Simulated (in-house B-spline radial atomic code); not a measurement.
**Ts³⁷⁺: excited configurations in jj coupling**

Aim: the energies of several excited configurations of Ts³⁷⁺ above a reference configuration, each from its own self-consistent run.

The numbers are computed with in-house B-spline radial atomic code version 1 (Dirac-Hartree-Fock, average of configuration, Fermi nucleus, basis-set limit), except any that are marked as measured or tabulated.

## 1. The system

```
element       : tennessine (Z = 117)
charge        : +37
electrons     : 80
configuration : 1s2 2s2 2p6 3s2 3p6 3d10 4s2 4p6 4d10 4f14 5s2 5p6 5d10 5f-1 6s1
Hamiltonian   : Dirac-Coulomb
nucleus       : Fermi, rms radius 6.129 fm
```

In configurations, a minus sign after the shell means j = l − 1/2 and a plus sign j = l + 1/2; the count of electrons follows.

The configuration is taken from the isoelectronic series, and need not be the lowest at this charge.

Settings, as recorded:

```ini
Z = 117
electrons = 80.0
configuration = 1s2 2s2 2p6 3s2 3p6 3d10 4s2 4p6 4d10 4f14 5s2 5p6 5d10 5f-1 6s1
hamiltonian = dirac
method = hf
spin_polarised = False
nucleus = fermi
rms_radius = 6.128898200322215
mass_number = 294
atomic_mass = 294.21084
speed_of_light = 137.035999084
```

The reference is known from an earlier run: -52862.186224 hartree in all. Up to eight levels, counted from the top:

| orbital | occupation | energy (eV) | <r> (bohr) |
| --- | --- | --- | --- |
| 4f7/2 | 8 | -2388.06 | 0.2353 |
| 5s1/2 | 2 | -2109.10 | 0.4059 |
| 5p1/2 | 2 | -1980.58 | 0.4085 |
| 5p3/2 | 4 | -1652.75 | 0.4791 |
| 5d3/2 | 4 | -1455.06 | 0.4898 |
| 5d5/2 | 6 | -1403.42 | 0.5080 |
| 5f5/2 | 1 | -1175.84 | 0.5228 |
| 6s1/2 | 1 | -1136.31 | 0.6966 |

## 2. Configuration 1s2 2s2 2p6 3s2 3p6 3d10 4s2 4p6 4d10 4f14 5s2 5p6 5d10 6s1 10s1

Settings: those of step 1 with these lines changed.

```diff
@@ -2,3 +2,3 @@
 electrons = 80.0
-configuration = 1s2 2s2 2p6 3s2 3p6 3d10 4s2 4p6 4d10 4f14 5s2 5p6 5d10 5f-1 6s1
+configuration = 1s2 2s2 2p6 3s2 3p6 3d10 4s2 4p6 4d10 4f14 5s2 5p6 5d10 6s1 10s1
 hamiltonian = dirac
```

The program writes no log. Results of the run, from its result record (rounded, main fields):

```text
{
  "status": "converged",
  "iterations": 10,
  "energy [hartree]": {"total": -52829.7242585, "kinetic": 79954.5652978, "nuclear": -146854.728466, "coulomb": 14755.1410597, "exact_exchange": -684.70215025},
  "breit [hartree]": {"gaunt": 105.6602, "retardation": -10.46566, "frequency_dependence": -3.086375},
  "qed [hartree]": {"uehling": -43.66863, "wichmann_kroll": 2.812713},
  "recoil [hartree]": 0.0441441,
  "orbitals [hartree, bohr; first row names the columns]": [
    ["name", "occ", "eps", "<r>"],
    ["1s1/2", 2.0, -8032.6209, 0.0089872],
    ["2s1/2", 2.0, -1714.3497, 0.036796],
    ["2p1/2", 2.0, -1676.46, 0.028066],
    ["2p3/2", 4.0, -1160.8298, 0.042394],
    ["3s1/2", 2.0, -501.4118, 0.098313],
    ["3p1/2", 2.0, -481.97641, 0.090359],
    ["3p3/2", 4.0, -355.30692, 0.11573],
    ["3d3/2", 4.0, -324.17671, 0.098494],
    ["3d5/2", 6.0, -303.97457, 0.10518],
    ["4s1/2", 2.0, -179.38873, 0.21045],
    ["4p1/2", 2.0, -169.56984, 0.20536],
    ["4p3/2", 4.0, -132.1831, 0.24943],
    ["4d3/2", 4.0, -116.77379, 0.23996],
    ["4d5/2", 6.0, -110.98774, 0.2512],
    ["4f5/2", 6.0, -90.948718, 0.22984],
    ["4f7/2", 8.0, -89.224766, 0.23502],
    ["5s1/2", 2.0, -78.788453, 0.40496],
    ["5p1/2", 2.0, -74.025772, 0.40738],
    ["5p3/2", 4.0, -61.930341, 0.47735],
    ["5d3/2", 4.0, -54.556717, 0.48748],
    ["5d5/2", 6.0, -52.736792, 0.50544],
    ["6s1/2", 1.0, -42.63674, 0.69206],
    ["10s1/2", 1.0, -10.750811, 2.6702]
  ],
  "sum_r [bohr^k]": {"-1": 1256.598, "1": 21.61707, "2": 15.30243},
  "energy_minus_base [hartree]": 32.4619657
}
```

Wall time 4.1 s (1 thread, shared host).

energy_minus_base is the energy less that of the reference run.

## 3. 1s2 2s2 2p6 3s2 3p6 3d10 4s2 4p6 4d10 4f14 5s2 5p6 5d10 6s1 6f-1

Settings: those of step 2 with these lines changed.

```diff
@@ -2,3 +2,3 @@
 electrons = 80.0
-configuration = 1s2 2s2 2p6 3s2 3p6 3d10 4s2 4p6 4d10 4f14 5s2 5p6 5d10 6s1 10s1
+configuration = 1s2 2s2 2p6 3s2 3p6 3d10 4s2 4p6 4d10 4f14 5s2 5p6 5d10 6s1 6f-1
 hamiltonian = dirac
```

Main fields:

```text
{
  "status": "converged",
  "iterations": 9,
  "energy [hartree]": {"total": -52845.897516, "kinetic": 79967.5799792, "nuclear": -146944.883324, "coulomb": 14816.3743658, "exact_exchange": -684.968537127},
  "breit [hartree]": {"gaunt": 105.6607, "retardation": -10.46601, "frequency_dependence": -3.086117},
  "qed [hartree]": {"uehling": -43.6641, "wichmann_kroll": 2.81245},
  "recoil [hartree]": 0.0441506,
  "orbitals [hartree, bohr; first row names the columns]": [
    ["name", "occ", "eps", "<r>"],
    ["1s1/2", 2.0, -8031.8209, 0.0089871],
    ["2s1/2", 2.0, -1713.5274, 0.036796],
    ["2p1/2", 2.0, -1675.6449, 0.028065],
    ["2p3/2", 4.0, -1160.0057, 0.042393],
    ["3s1/2", 2.0, -500.58159, 0.098315],
    ["3p1/2", 2.0, -481.1517, 0.090361],
    ["3p3/2", 4.0, -354.482, 0.11574],
    ["3d3/2", 4.0, -323.35919, 0.098499],
    ["3d5/2", 6.0, -303.14426, 0.10519],
    ["4s1/2", 2.0, -178.59796, 0.21048],
    ["4p1/2", 2.0, -168.78091, 0.2054],
    ["4p3/2", 4.0, -131.40881, 0.24949],
    ["4d3/2", 4.0, -115.99973, 0.24005],
    ["4d5/2", 6.0, -110.21387, 0.25128],
    ["4f5/2", 6.0, -90.175885, 0.22993],
    ["4f7/2", 8.0, -88.441884, 0.23513],
    ["5s1/2", 2.0, -78.069759, 0.40522],
    ["5p1/2", 2.0, -73.316652, 0.40764],
    ["5p3/2", 4.0, -61.238015, 0.47785],
    ["5d3/2", 4.0, -53.877278, 0.48806],
    ["5d5/2", 6.0, -52.054432, 0.50619],
    ["6s1/2", 1.0, -42.073103, 0.69371],
    ["6f5/2", 1.0, -26.886545, 0.91851]
  ],
  "sum_r [bohr^k]": {"-1": 1257.369, "1": 19.87964, "2": 8.342188},
  "energy_minus_base [hartree]": 16.2887082
}
```

It took 1.5 s on 1 thread, shared host.

## 4. Configuration 1s2 2s2 2p6 3s2 3p6 3d10 4s2 4p6 4d10 4f-5 4f+8 5s2 5p6 5d10 5f-1 6s1 10s1

Settings: those of step 3 with these lines changed.

```diff
@@ -2,3 +2,3 @@
 electrons = 80.0
-configuration = 1s2 2s2 2p6 3s2 3p6 3d10 4s2 4p6 4d10 4f14 5s2 5p6 5d10 6s1 6f-1
+configuration = 1s2 2s2 2p6 3s2 3p6 3d10 4s2 4p6 4d10 4f-5 4f+8 5s2 5p6 5d10 5f-1 6s1 10s1
 hamiltonian = dirac
```

Main fields:

```text
{
  "status": "converged",
  "iterations": 10,
  "energy [hartree]": {"total": -52783.7427022, "kinetic": 79914.3917396, "nuclear": -146679.002195, "coulomb": 14659.9565973, "exact_exchange": -679.088843758},
  "breit [hartree]": {"gaunt": 105.6131, "retardation": -10.46467, "frequency_dependence": -3.088824},
  "qed [hartree]": {"uehling": -43.67404, "wichmann_kroll": 2.813059},
  "recoil [hartree]": 0.04415463,
  "orbitals [hartree, bohr; first row names the columns]": [
    ["name", "occ", "eps", "<r>"],
    ["1s1/2", 2.0, -8034.1648, 0.0089872],
    ["2s1/2", 2.0, -1715.968, 0.036797],
    ["2p1/2", 2.0, -1678.0573, 0.028066],
    ["2p3/2", 4.0, -1162.4634, 0.042395],
    ["3s1/2", 2.0, -503.08191, 0.098302],
    ["3p1/2", 2.0, -483.62115, 0.090344],
    ["3p3/2", 4.0, -356.95673, 0.1157],
    ["3d3/2", 4.0, -325.76488, 0.09844],
    ["3d5/2", 6.0, -305.65336, 0.10515],
    ["4s1/2", 2.0, -180.66344, 0.21007],
    ["4p1/2", 2.0, -170.79247, 0.20496],
    ["4p3/2", 4.0, -133.28321, 0.24872],
    ["4d3/2", 4.0, -117.76564, 0.23921],
    ["4d5/2", 6.0, -112.0935, 0.25021],
    ["4f5/2", 5.0, -92.176854, 0.22853],
    ["4f7/2", 8.0, -90.462692, 0.23367],
    ["5s1/2", 2.0, -79.349651, 0.40323],
    ["5p1/2", 2.0, -74.604919, 0.40558],
    ["5p3/2", 4.0, -62.332315, 0.47501],
    ["5d3/2", 4.0, -55.026599, 0.48463],
    ["5d5/2", 6.0, -53.09451, 0.50247],
    ["5f5/2", 1.0, -44.677238, 0.5151],
    ["6s1/2", 1.0, -42.815628, 0.68948],
    ["10s1/2", 1.0, -10.769897, 2.6656]
  ],
  "sum_r [bohr^k]": {"-1": 1255.097, "1": 21.81834, "2": 15.44597},
  "energy_minus_base [hartree]": 78.443522
}
```

Wall time 4.7 s (1 thread, shared host).

## 5. Configuration 1s2 2s2 2p6 3s2 3p6 3d10 4s2 4p6 4d10 4f14 5s2 5p6 5d-4 5d+5 5f+1 6s2

Settings, as recorded:

```ini
Z = 117
electrons = 80.0
configuration = 1s2 2s2 2p6 3s2 3p6 3d10 4s2 4p6 4d10 4f14 5s2 5p6 5d-4 5d+5 5f+1 6s2
hamiltonian = dirac
method = hf
spin_polarised = False
nucleus = fermi
rms_radius = 6.128898200322215
mass_number = 294
atomic_mass = 294.21084
speed_of_light = 137.035999084
```

Main fields:

```text
{
  "status": "converged",
  "iterations": 9,
  "energy [hartree]": {"total": -52851.9674822, "kinetic": 79993.7087282, "nuclear": -146994.076606, "coulomb": 14833.027273, "exact_exchange": -684.62687701},
  "breit [hartree]": {"gaunt": 105.6721, "retardation": -10.46598, "frequency_dependence": -3.08372},
  "qed [hartree]": {"uehling": -43.69527, "wichmann_kroll": 2.814231},
  "recoil [hartree]": 0.04414746,
  "orbitals [hartree, bohr; first row names the columns]": [
    ["name", "occ", "eps", "<r>"],
    ["1s1/2", 2.0, -8031.5952, 0.0089872],
    ["2s1/2", 2.0, -1713.3679, 0.036795],
    ["2p1/2", 2.0, -1675.4715, 0.028066],
    ["2p3/2", 4.0, -1159.8252, 0.042393],
    ["3s1/2", 2.0, -500.37859, 0.098308],
    ["3p1/2", 2.0, -480.93335, 0.090355],
    ["3p3/2", 4.0, -354.26561, 0.11573],
    ["3d3/2", 4.0, -323.13318, 0.09849],
    ["3d5/2", 6.0, -302.93395, 0.10519],
    ["4s1/2", 2.0, -178.38208, 0.21045],
    ["4p1/2", 2.0, -168.55294, 0.2054],
    ["4p3/2", 4.0, -131.18268, 0.24952],
    ["4d3/2", 4.0, -115.77306, 0.24004],
    ["4d5/2", 6.0, -109.96942, 0.25166],
    ["4f5/2", 6.0, -89.931606, 0.22998],
    ["4f7/2", 8.0, -88.226482, 0.23512],
    ["5s1/2", 2.0, -77.859716, 0.40459],
    ["5p1/2", 2.0, -73.08745, 0.40772],
    ["5p3/2", 4.0, -60.975415, 0.47856],
    ["5d3/2", 4.0, -53.657719, 0.4887],
    ["5d5/2", 5.0, -51.911764, 0.50652],
    ["5f7/2", 1.0, -42.92674, 0.52899],
    ["6s1/2", 2.0, -41.875421, 0.69542]
  ],
  "sum_r [bohr^k]": {"-1": 1257.79, "1": 19.68946, "2": 7.971377},
  "energy_minus_base [hartree]": 10.2187419
}
```

It took 1.5 s on 1 thread, shared host.

Radial density 4πr²n(r) and radial functions P(r) = rR(r):

| r (bohr) | 4πr²n | 5d5/2 | 5f7/2 |
| --- | --- | --- | --- |
| 0.00107 | 105.7 | 0.0001 | 0.0000 |
| 0.00160 | 145.1 | 0.0002 | 0.0000 |
| 0.00241 | 187.0 | 0.0007 | 0.0000 |
| 0.00362 | 218.4 | 0.0022 | 0.0000 |
| 0.00543 | 225.0 | 0.0067 | 0.0001 |
| 0.00816 | 203.4 | 0.0196 | 0.0004 |
| 0.0123 | 183.0 | 0.0544 | 0.0018 |
| 0.0184 | 205.8 | 0.1374 | 0.0073 |
| 0.0277 | 239.4 | 0.3113 | 0.0281 |
| 0.0416 | 210.3 | 0.5791 | 0.0962 |
| 0.0625 | 216.9 | 0.7722 | 0.2786 |
| 0.0938 | 235.6 | 0.4552 | 0.6305 |
| 0.141 | 167.7 | -0.5373 | 0.9798 |
| 0.212 | 187.9 | -1.0056 | 0.7105 |
| 0.318 | 93.09 | 0.3547 | -0.5302 |
| 0.478 | 59.43 | 1.6906 | -1.5764 |
| 0.718 | 17.52 | 0.9847 | -1.0813 |
| 1.08 | 0.8501 | 0.1344 | -0.2130 |
| 1.62 | 0.001877 | 0.0027 | -0.0077 |
| 2.43 | 3.545e-08 | 0.0000 | 0.0000 |

Clear maxima of the radial density (full grid of the record): 0.0044, 0.028, 0.077, 0.21 bohr.

## 6. Run with 1s2 2s2 2p6 3s2 3p6 3d10 4s2 4p6 4d10 4f14 5s2 5p6 5d-4 5d+5 5f+1 6s1 9f-1

Settings, as recorded:

```ini
Z = 117
electrons = 80.0
configuration = 1s2 2s2 2p6 3s2 3p6 3d10 4s2 4p6 4d10 4f14 5s2 5p6 5d-4 5d+5 5f+1 6s1 9f-1
hamiltonian = dirac
method = hf
spin_polarised = False
nucleus = fermi
rms_radius = 6.128898200322215
mass_number = 294
atomic_mass = 294.21084
speed_of_light = 137.035999084
```

Main fields:

```text
{
  "status": "converged",
  "iterations": 9,
  "energy [hartree]": {"total": -52820.7907453, "kinetic": 79942.2871571, "nuclear": -146831.853635, "coulomb": 14751.3201709, "exact_exchange": -682.544438738},
  "breit [hartree]": {"gaunt": 105.6156, "retardation": -10.45869, "frequency_dependence": -3.085392},
  "qed [hartree]": {"uehling": -43.66574, "wichmann_kroll": 2.812553},
  "recoil [hartree]": 0.0441278,
  "orbitals [hartree, bohr; first row names the columns]": [
    ["name", "occ", "eps", "<r>"],
    ["1s1/2", 2.0, -8032.7986, 0.0089871],
    ["2s1/2", 2.0, -1714.4829, 0.036795],
    ["2p1/2", 2.0, -1676.6176, 0.028065],
    ["2p3/2", 4.0, -1160.9425, 0.042392],
    ["3s1/2", 2.0, -501.43494, 0.098309],
    ["3p1/2", 2.0, -482.00971, 0.090352],
    ["3p3/2", 4.0, -355.32585, 0.11573],
    ["3d3/2", 4.0, -324.20622, 0.098483],
    ["3d5/2", 6.0, -304.00012, 0.10519],
    ["4s1/2", 2.0, -179.38521, 0.21046],
    ["4p1/2", 2.0, -169.57534, 0.20537],
    ["4p3/2", 4.0, -132.18491, 0.24944],
    ["4d3/2", 4.0, -116.78462, 0.23996],
    ["4d5/2", 6.0, -110.97515, 0.25156],
    ["4f5/2", 6.0, -90.948779, 0.22986],
    ["4f7/2", 8.0, -89.239558, 0.235],
    ["5s1/2", 2.0, -78.757628, 0.40482],
    ["5p1/2", 2.0, -74.014964, 0.40727],
    ["5p3/2", 4.0, -61.854537, 0.4773],
    ["5d3/2", 4.0, -54.541784, 0.48737],
    ["5d5/2", 5.0, -52.782251, 0.50498],
    ["5f7/2", 1.0, -43.790669, 0.52675],
    ["6s1/2", 1.0, -42.654035, 0.69185],
    ["9f5/2", 1.0, -10.682854, 2.5198]
  ],
  "sum_r [bohr^k]": {"-1": 1256.403, "1": 21.48638, "2": 14.52545},
  "energy_minus_base [hartree]": 41.3954789
}
```

It took 1.8 s on 1 thread, shared host.

## 7. 1s2 2s2 2p6 3s2 3p6 3d10 4s2 4p6 4d10 4f14 5s2 5p6 5d10 5f+1 6s1

Settings, as recorded:

```ini
Z = 117
electrons = 80.0
configuration = 1s2 2s2 2p6 3s2 3p6 3d10 4s2 4p6 4d10 4f14 5s2 5p6 5d10 5f+1 6s1
hamiltonian = dirac
method = hf
spin_polarised = False
nucleus = fermi
rms_radius = 6.128898200322215
mass_number = 294
atomic_mass = 294.21084
speed_of_light = 137.035999084
```

Main fields:

```text
{
  "status": "converged",
  "iterations": 9,
  "energy [hartree]": {"total": -52861.7175183, "kinetic": 79981.0277944, "nuclear": -147023.658414, "coulomb": 14867.0715708, "exact_exchange": -686.158469687},
  "breit [hartree]": {"gaunt": 105.6563, "retardation": -10.46687, "frequency_dependence": -3.08574},
  "qed [hartree]": {"uehling": -43.6627, "wichmann_kroll": 2.812362},
  "recoil [hartree]": 0.04413829,
  "orbitals [hartree, bohr; first row names the columns]": [
    ["name", "occ", "eps", "<r>"],
    ["1s1/2", 2.0, -8031.1369, 0.0089871],
    ["2s1/2", 2.0, -1712.8244, 0.036796],
    ["2p1/2", 2.0, -1674.9471, 0.028065],
    ["2p3/2", 4.0, -1159.2996, 0.042393],
    ["3s1/2", 2.0, -499.86266, 0.098317],
    ["3p1/2", 2.0, -480.42353, 0.090361],
    ["3p3/2", 4.0, -353.77622, 0.11574],
    ["3d3/2", 4.0, -322.62289, 0.0985],
    ["3d5/2", 6.0, -302.4464, 0.1052],
    ["4s1/2", 2.0, -177.92806, 0.21052],
    ["4p1/2", 2.0, -168.10478, 0.20544],
    ["4p3/2", 4.0, -130.76235, 0.24959],
    ["4d3/2", 4.0, -115.34126, 0.24014],
    ["4d5/2", 6.0, -109.57195, 0.25144],
    ["4f5/2", 6.0, -89.498548, 0.23012],
    ["4f7/2", 8.0, -87.805926, 0.23528],
    ["5s1/2", 2.0, -77.5223, 0.40585],
    ["5p1/2", 2.0, -72.751122, 0.40834],
    ["5p3/2", 4.0, -60.775697, 0.47907],
    ["5d3/2", 4.0, -53.378777, 0.48972],
    ["5d5/2", 6.0, -51.653659, 0.50789],
    ["5f7/2", 1.0, -42.740079, 0.53073],
    ["6s1/2", 1.0, -41.764509, 0.69651]
  ],
  "sum_r [bohr^k]": {"-1": 1258.042, "1": 19.52337, "2": 7.745955},
  "energy_minus_base [hartree]": 0.468705915
}
```

Wall time 1.5 s (1 thread, shared host).

## 8. All configurations in order

| net move | configuration | energy above the reference (eV) | largest <r> (bohr) |
| --- | --- | --- | --- |
| 5f5/2 → 5f7/2 | 1s2 2s2 2p6 3s2 3p6 3d10 4s2 4p6 4d10 4f14 5s2 5p6 5d10 5f+1 6s1 | 12.754 | 0.697 |
| 5d5/2, 5f5/2 → 5f7/2, 6s | 1s2 2s2 2p6 3s2 3p6 3d10 4s2 4p6 4d10 4f14 5s2 5p6 5d-4 5d+5 5f+1 6s2 | 278.07 | 0.695 |
| 5f5/2 → 6f5/2 | 1s2 2s2 2p6 3s2 3p6 3d10 4s2 4p6 4d10 4f14 5s2 5p6 5d10 6s1 6f-1 | 443.24 | 0.919 |
| 5f5/2 → 10s | 1s2 2s2 2p6 3s2 3p6 3d10 4s2 4p6 4d10 4f14 5s2 5p6 5d10 6s1 10s1 | 883.34 | 2.67 |
| 5d5/2, 5f5/2 → 5f7/2, 9f5/2 | 1s2 2s2 2p6 3s2 3p6 3d10 4s2 4p6 4d10 4f14 5s2 5p6 5d-4 5d+5 5f+1 6s1 9f-1 | 1126.43 | 2.52 |
| 4f5/2 → 10s | 1s2 2s2 2p6 3s2 3p6 3d10 4s2 4p6 4d10 4f-5 4f+8 5s2 5p6 5d10 5f-1 6s1 10s1 | 2134.56 | 2.67 |

What this shows: The energies run from 12.754 eV (5f5/2 → 5f7/2) to 2134.56 eV (4f5/2 → 10s). 1 of them lies more than 2 % above the ionisation threshold that Koopmans' theorem gives (1136.31 eV), where such states can decay by emitting an electron. Two partly filled shells share a symmetry and can mix in the average, which may lower the energy, for: 5f5/2 → 10s; 4f5/2 → 10s. These are averages over configurations, without correlation, not spectroscopic levels.
